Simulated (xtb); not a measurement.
# GeSiH6SO (SMILES [OH][GeH]([SiH3])[SH]): GFN2-xTB

What is the solvation energy at fixed shape (ALPB, hexane) of GeSiH6SO at GFN2-xTB? 

The results are computed with xtb 6.7.1 later snapshot.

2 further runs of the same task are left out: 2 set aside as unsound or not needed.

**1. Starting point**

The species is GeSiH6SO (10 atoms), meant as a singlet with charge 0. As SMILES, `[OH][GeH]([SiH3])[SH]`. Geometry: optimised at GFN2-xTB. This is one conformer, not always the lowest.

Bond lengths: O1–Ge2 1.756 Å, Ge2–Si3 2.381 Å, Ge2–S4 2.253 Å, O1–H5 0.955 Å, Ge2–H6 1.535 Å, Si3–H7 1.465 Å, Si3–H8 1.462 Å, Si3–H9 1.459 Å, S4–H10 1.324 Å. Some angles: O1–Ge2–Si3 110.5°, O1–Ge2–S4 104.6°, Si3–Ge2–S4 114.9°, O1–Ge2–H6 97.9°, Si3–Ge2–H6 119.2°, S4–Ge2–H6 107.5°, Ge2–O1–H5 118.6°, Ge2–Si3–H7 109.4°, Ge2–Si3–H8 108.9°, Ge2–Si3–H9 109.2°.

**2. Energy and one-electron properties at GFN2-xTB**

.CHRG reads:

```
0
```

.UHF reads:

```
0
```

mol.xyz reads:

```xyz
10

O     -0.86893100     1.82031000    -0.76022700
Ge    -0.64909400     0.43261200     0.29341800
Si     1.58831000    -0.37009100     0.16184600
S     -2.22460200    -1.03619900    -0.36782700
H     -0.97150900     1.67074800    -1.69744600
H     -1.13718000     1.07862500     1.59723400
H      1.82713500    -0.92990300    -1.17037000
H      1.77398600    -1.42122700     1.16068700
H      2.50878300     0.73409800     0.41086800
H     -1.76379800    -2.03027300     0.37491600
```

The run is started by

```
$ xtb mol.xyz --esp --gfn 2 > mol.out 2> xtb.err
```

What it wrote:

```text
* xtb version 6.7.1
   ID    Z sym.   atoms
    1    8 O      1
    2   32 Ge     2
    3   14 Si     3
    4   16 S      4
    5    1 H      5-10

           -------------------------------------------------
          |                Calculation Setup                |
           -------------------------------------------------

          program call               : xtb mol.xyz --esp --gfn 2
          coordinate file            : mol.xyz
          omp threads                :                     1

           -------------------------------------------------
          |                 G F N 2 - x T B                 |
           -------------------------------------------------

      * Hamiltonian:
        H0-scaling (s, p, d)           1.850000    2.230000    2.230000
        zeta-weighting                 0.500000
      * Dispersion:
        s8                             2.700000
        a1                             0.520000
        a2                             5.000000
        s9                             5.000000
      * Repulsion:
        kExp                           1.500000    1.000000
        rExp                           1.000000
      * Coulomb:
        alpha                          2.000000
        third order                    shell-resolved
        anisotropic                    true
        a3                             3.000000
        a5                             4.000000
        cn-shift                       1.200000
        cn-exp                         4.000000
        max-rad                        5.000000

          ...................................................
          :                      SETUP                      :
          :.................................................:
          :  # basis functions                  40          :
          :  # atomic orbitals                  37          :
          :  # shells                           17          :
          :  # electrons                        26          :
          :  max. iterations                   250          :
          :  Hamiltonian                  GFN2-xTB          :
          :  restarted?                      false          :
          :  GBSA solvation                  false          :
          :  PC potential                    false          :
          :  electronic temp.          300.0000000     K    :
          :  accuracy                    1.0000000          :
          :  -> integral cutoff          0.2500000E+02      :
          :  -> integral neglect         0.1000000E-07      :
          :  -> SCF convergence          0.1000000E-05 Eh   :
          :  -> wf. convergence          0.1000000E-03 e    :
          :  Broyden damping             0.4000000          :
          :  net charge                          0          :
          :  unpaired electrons                  0          :
          ...................................................

 iter      E             dE          RMSdq      gap      omega  full diag
   1    -13.7170706 -0.137171E+02  0.112E+01    4.67       0.0  T
   2    -13.5069454  0.210125E+00  0.119E+01    3.26       1.0  T
   3    -14.1538833 -0.646938E+00  0.320E+00    3.98       1.0  T
   4    -14.1574238 -0.354056E-02  0.169E+00    3.94       1.0  T
   5    -14.1612933 -0.386950E-02  0.764E-01    3.93       1.0  T
   6    -14.1620132 -0.719890E-03  0.438E-01    3.99       1.0  T
   7    -14.1623554 -0.342198E-03  0.153E-01    3.94       1.0  T
   8    -14.1624318 -0.763797E-04  0.604E-02    3.94       1.0  T
   9    -14.1624390 -0.720030E-05  0.199E-02    3.94       1.6  T
  10    -14.1624399 -0.848843E-06  0.354E-03    3.94       8.9  T
  11    -14.1624399 -0.238924E-07  0.120E-03    3.94      26.4  T
  12    -14.1624399 -0.904860E-09  0.627E-04    3.94      50.4  T
  13    -14.1624399 -0.553376E-09  0.143E-04    3.94     221.5  T

   *** convergence criteria satisfied after 13 iterations ***

         #    Occupation            Energy/Eh            Energy/eV
      -------------------------------------------------------------
         1        2.0000           -0.7458538             -20.2957
       ...           ...                  ...                  ...
         7        2.0000           -0.4749584             -12.9243
         8        2.0000           -0.4639174             -12.6238
         9        2.0000           -0.4581582             -12.4671
        10        2.0000           -0.4574796             -12.4487
        11        2.0000           -0.4244038             -11.5486
        12        2.0000           -0.3951852             -10.7535
        13        2.0000           -0.3737379             -10.1699 (HOMO)
        14                         -0.2290078              -6.2316 (LUMO)
        15                         -0.2219479              -6.0395
        16                         -0.2181995              -5.9375
        17                         -0.1672005              -4.5498
        18                         -0.1549046              -4.2152
       ...                                ...                  ...
        37                          1.3276129              36.1262
      -------------------------------------------------------------
                  HL-Gap            0.1447301 Eh            3.9383 eV
             Fermi-level           -0.3013729 Eh           -8.2008 eV

 SCC (total)                   0 d,  0 h,  0 min,  0.007 sec
 SCC setup                      ...        0 min,  0.000 sec (  1.059%)
 Dispersion                     ...        0 min,  0.000 sec (  0.475%)
 classical contributions        ...        0 min,  0.000 sec (  0.111%)
 integral evaluation            ...        0 min,  0.001 sec ( 13.104%)
 iterations                     ...        0 min,  0.004 sec ( 60.884%)
 molecular gradient             ...        0 min,  0.002 sec ( 23.132%)
 printout                       ...        0 min,  0.000 sec (  1.044%)

         :::::::::::::::::::::::::::::::::::::::::::::::::::::
         ::                     SUMMARY                     ::
         :::::::::::::::::::::::::::::::::::::::::::::::::::::
         :: total energy             -14.090783258891 Eh    ::
         :: gradient norm              0.000272373456 Eh/a0 ::
         :: HOMO-LUMO gap              3.938306975205 eV    ::
         ::.................................................::
         :: SCC energy               -14.162425300834 Eh    ::
         :: -> isotropic ES            0.040357244468 Eh    ::
         :: -> anisotropic ES         -0.000792223801 Eh    ::
         :: -> anisotropic XC          0.003408223194 Eh    ::
         :: -> dispersion             -0.006788704852 Eh    ::
         :: repulsion energy           0.071642041942 Eh    ::
         :: add. restraining           0.000000000000 Eh    ::
         :: total charge              -0.000000000000 e     ::
         :::::::::::::::::::::::::::::::::::::::::::::::::::::

           -------------------------------------------------
          |                Property Printout                |
           -------------------------------------------------

    * Orbital Energies and Occupations

         #    Occupation            Energy/Eh            Energy/eV
      -------------------------------------------------------------
         1        2.0000           -0.7458538             -20.2957
         2        2.0000           -0.7012355             -19.0816
         3        2.0000           -0.6817245             -18.5507
         4        2.0000           -0.6204801             -16.8841
         5        2.0000           -0.5393584             -14.6767
         6        2.0000           -0.4889600             -13.3053
         7        2.0000           -0.4749584             -12.9243
         8        2.0000           -0.4639174             -12.6238
         9        2.0000           -0.4581582             -12.4671
        10        2.0000           -0.4574796             -12.4487
        11        2.0000           -0.4244038             -11.5486
        12        2.0000           -0.3951852             -10.7535
        13        2.0000           -0.3737379             -10.1699 (HOMO)
        14                         -0.2290078              -6.2316 (LUMO)
        15                         -0.2219479              -6.0395
        16                         -0.2181995              -5.9375
        17                         -0.1672005              -4.5498
        18                         -0.1549046              -4.2152
        19                         -0.1430605              -3.8929
        20                         -0.0976913              -2.6583
        21                         -0.0600013              -1.6327
        22                         -0.0430225              -1.1707
        23                         -0.0078584              -0.2138
        24                          0.0008570               0.0233
       ...                                ...                  ...
        37                          1.3276129              36.1262
      -------------------------------------------------------------
                  HL-Gap            0.1447301 Eh            3.9383 eV
             Fermi-level           -0.3013729 Eh           -8.2008 eV

     #   Z          covCN         q      C6AA      α(0)
     1   8          1.586    -0.487    22.652     6.423
     2  32          3.519     0.224   169.082    23.443
     3  14          3.679     0.435    98.912    19.055
     4  16          1.807    -0.358   156.709    21.070
     5   1          0.809     0.306     0.703     1.316
     6   1          0.929    -0.042     3.903     3.089
     7   1          0.918    -0.070     4.627     3.364
     8   1          0.919    -0.086     5.111     3.536
     9   1          0.919    -0.077     4.813     3.431
    10   1          0.923     0.155     1.359     1.823

 Mol. C6AA /au·bohr⁶  :       2553.425674
 Mol. C8AA /au·bohr⁸  :     124713.199191
 Mol. α(0) /au        :         86.550828

Wiberg/Mayer (AO) data.
largest (>0.10) Wiberg bond orders for each atom

 ---------------------------------------------------------------------------
     #   Z sym  total        # sym  WBO       # sym  WBO       # sym  WBO
 ---------------------------------------------------------------------------
     1   8      2.173 --     2      1.177     5      0.879
     2  32      3.728 --     1      1.177     4      0.942     6      0.797
                             3      0.639
     3  14      3.536 --     8      0.891     9      0.889     7      0.882
                             2      0.639     6      0.102
     4  16      2.087 --    10      0.943     2      0.942
     5   1      0.906 --     1      0.879
     6   1      0.998 --     2      0.797     3      0.102
     7   1      0.995 --     3      0.882
     8   1      0.993 --     3      0.891
     9   1      0.994 --     3      0.889
    10   1      0.976 --     4      0.943
 ---------------------------------------------------------------------------

Topologies differ in total number of bonds
Writing topology from bond orders to xtbtopo.mol

molecular dipole:
                 x           y           z       tot (Debye)
 q only:        1.449      -0.560       0.113
   full:        1.421      -0.431       0.140       3.791
molecular quadrupole (traceless):
                xx          xy          yy          xz          yz          zz
 q only:       -3.536      -0.360      -0.909      -0.928      -2.547       4.446
  q+dip:       -6.284      -0.706      -0.913      -1.943      -3.413       7.197
   full:       -5.681      -0.552      -0.820      -1.060      -4.118       6.502

 ESP plotting routine
 writing <xtb_esp.dat> and <xtb_esp_profile.dat>
 generated          317  surface points
 computing CAO density maxtrix ...
 computing primitive pair data ...
 number of prim pairs        6181
         317  points read.
 computing ESP ...
maximum/minimum/av ESP value :    0.078269   -0.061228    0.018457

           -------------------------------------------------
          | TOTAL ENERGY              -14.090783258891 Eh   |
          | GRADIENT NORM               0.000272373456 Eh/α |
          | HOMO-LUMO GAP               3.938306975205 eV   |
           -------------------------------------------------

------------------------------------------------------------------------
------------------------------------------------------------------------
 total:
 * wall-time:     0 d,  0 h,  0 min,  0.873 sec
 *  cpu-time:     0 d,  0 h,  0 min,  0.873 sec
 * ratio c/w:     1.000 speedup
 SCF:
 * wall-time:     0 d,  0 h,  0 min,  0.007 sec
 *  cpu-time:     0 d,  0 h,  0 min,  0.007 sec
 * ratio c/w:     1.000 speedup
```

Standard error:

```text
normal termination of xtb
```

Run time: 0.89 s. Hardware: 1 thread of Arm Neoverse V1, shared host.

Atomic charges (e):

```csv
atom,Mulliken
O1,-0.487
Ge2,+0.224
Si3,+0.435
S4,-0.358
H5,+0.306
H6,-0.042
H7,-0.070
H8,-0.086
H9,-0.077
H10,+0.155
```

(Part 1 of 2 ends here.)
